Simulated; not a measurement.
# Zr2Al3N: a trial structure relaxed, part 2 of 4

Aim: relax a trial structure of Zr2Al3N and see where it ends.

DFT PBE, scalar-relativistic, plane waves, PAW. The steps go on from the part before.

### Step 4. Spin check on a coarse mesh

input.yaml reads:

```yaml
crystal:
  lattice:
    - [4.5610678532, 0.0, 0.0]
    - [-2.2805339266, 3.9500006293, 0.0]
    - [0.0, 0.0, 5.8315674006]
  atoms:
    - { symbol: Zr, position: [0.3333333333, 0.6666666667, 0.6456434174], spin: 1.0 }
    - { symbol: Zr, position: [0.6666666667, 0.3333333333, 0.6456434174], spin: 1.0 }
    - { symbol: Al, position: [0.3333333333, 0.6666666667, 0.1619187837] }
    - { symbol: Al, position: [0.6666666667, 0.3333333333, 0.1619187837] }
    - { symbol: Al, position: [0.0, 0.0, 0.973555672] }
    - { symbol: "N", position: [0.0, 0.0, 0.6533248559] }
basis:
  ecutwfc: 420
kpoints:
  mp_grid: { grid: [6, 6, 4] }
hamiltonian:
  xc: pbe
scf:
  occupations: { method: gaussian, width: 0.1 }
  lower_state_search: "off"
output:
  forces: true
  stress: true
  eigenvalues: true
  populations: true
magnetization:
  spin_polarized: true
```

Command:

```
> dft run input.yaml --threads 1 --pin off --max-ram 2560MiB --backend cpu --events-out ev --progress --plain --runs-dir out
```

The program printed, cut to the lines that bear on the results:

```text
[...]
SCF converged after 17 iterations
Magnetization: 0.6368 μB (19.3184 up, 18.6816 down)
Absolute magnetization: 0.6620 μB (∫|ρ↑−ρ↓|, with the PAW one-centre terms)
Spin contamination: 0.0156 ħ² per cell (⟨S²⟩ above its minimum at these occupations)
[...]
        0.000000      -0.000000      -0.075929
  P = ⅓ Tr σ = 0.2363 GPa (2.363 kbar)
--- Band table (eV; the first three rows and the last of 42) ---
[... band rows left out ...]
[...]
--- Löwdin populations: 6 sites ---
  site symbol       q [e]    m [muB]
     0     Zr     11.5784     0.3056
     1     Zr     11.5784     0.3056
     2     Al      3.1081    -0.0030
     3     Al      3.1081    -0.0030
     4     Al      2.6888     0.0006
     5      N      5.7075     0.0218
  spilling = 0.006068 (of n_electrons = 38.000000)
```

It took 23 s on 1 thread of Arm Neoverse V2, shared host; peak memory 0.38 GiB.

Per atom:

```
atom  moment in the atom's sphere (μB)  Löwdin electrons
 Zr1                              0.20             11.58
 Zr2                              0.20             11.58
 Al3                              0.00              3.11
 Al4                              0.00              3.11
 Al5                              0.00              2.69
  N6                              0.01              5.71
```

The Löwdin counts miss 0.23 of the 38 electrons, which the atomic orbitals do not span, so they are no charges.

The same cell is solved with trial moments on Zr. The largest site moment that stays is 0.20 μB and the cell's total 0.64 μB. The workflow keeps spin only above 0.25 μB on a site, so the next run goes without spin, although a moment survived, so a magnetic state may lie a little lower.

[end of part 2 of 4]
